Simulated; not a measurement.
# CsCaH3: the cost of one run

Program: an electronic-structure code. Level of theory: DFT PBE, scalar-relativistic, plane waves, PAW. These are calculated values, not measurements.

## 1. The starting structure

It takes space group R-3c (No. 167, trigonal). The conventional cell has a = 5.879 Å, b = 5.879 Å, c = 20.390 Å, α = 90.00°, β = 90.00°, γ = 120.00°. Cs (site symmetry -3) is surrounded by 6 H at 2.78 Å. Ca (site symmetry 32) is surrounded by 3 H at 1.54 Å. H (site symmetry 2) has 1 Ca at 1.54 Å as nearest neighbours.

Structure file:

```
CELL_PARAMETERS angstrom
2.93948 1.69711 6.79654
-2.93948 1.69711 6.79654
0.00000 -3.39422 6.79654
ATOMIC_POSITIONS crystal
Cs 0.00000 0.00000 0.00000
Cs 0.50000 0.50000 0.50000
Ca 0.25000 0.25000 0.25000
Ca 0.75000 0.75000 0.75000
H 0.51200 0.98800 0.25000
H 0.25000 0.51200 0.98800
H 0.98800 0.25000 0.51200
H 0.48800 0.01200 0.75000
H 0.75000 0.48800 0.01200
H 0.01200 0.75000 0.48800
```

(A quick probe on a coarse mesh, which set the mesh and smearing, is not shown.)

## 3. Rough relaxation on the coarse mesh

File input.yaml:

```yaml
crystal:
  lattice:
    - [2.939483798, 1.6971117621, 6.7965429816]
    - [-2.939483798, 1.6971117621, 6.7965429816]
    - [0.0, -3.394223524, 6.7965429816]
  atoms:
    - { symbol: Cs, position: [0.0, 0.0, 0.0] }
    - { symbol: Cs, position: [0.5, 0.5, 0.5] }
    - { symbol: Ca, position: [0.25, 0.25, 0.25] }
    - { symbol: Ca, position: [0.75, 0.75, 0.75] }
    - { symbol: H, position: [0.512, 0.988, 0.25] }
    - { symbol: H, position: [0.25, 0.512, 0.988] }
    - { symbol: H, position: [0.988, 0.25, 0.512] }
    - { symbol: H, position: [0.488, 0.012, 0.75] }
    - { symbol: H, position: [0.75, 0.488, 0.012] }
    - { symbol: H, position: [0.012, 0.75, 0.488] }
basis:
  ecutwfc: 420
kpoints:
  mp_grid: { grid: [6, 6, 6] }
hamiltonian:
  xc: pbe
scf:
  occupations: { method: gaussian, width: 0.1 }
  lower_state_search: "off"
output:
  forces: true
  stress: true
  eigenvalues: true
relax:
  adjacent_minimum: "off"
  f_tol: 0.04
  max_steps: 70
  cell: { stress_tol: 0.4 }
```

Run with:

```console
$ dft run input.yaml --threads 1 --pin off --max-ram 2560MiB --backend cpu --events-out ev --progress --plain --runs-dir out
```

**Question.** How long does this run take on 1 thread of Intel Xeon 6975P-C (Granite Rapids), shared host, and how much memory does it need?

About 73 s, with a peak of 0.68 GiB.
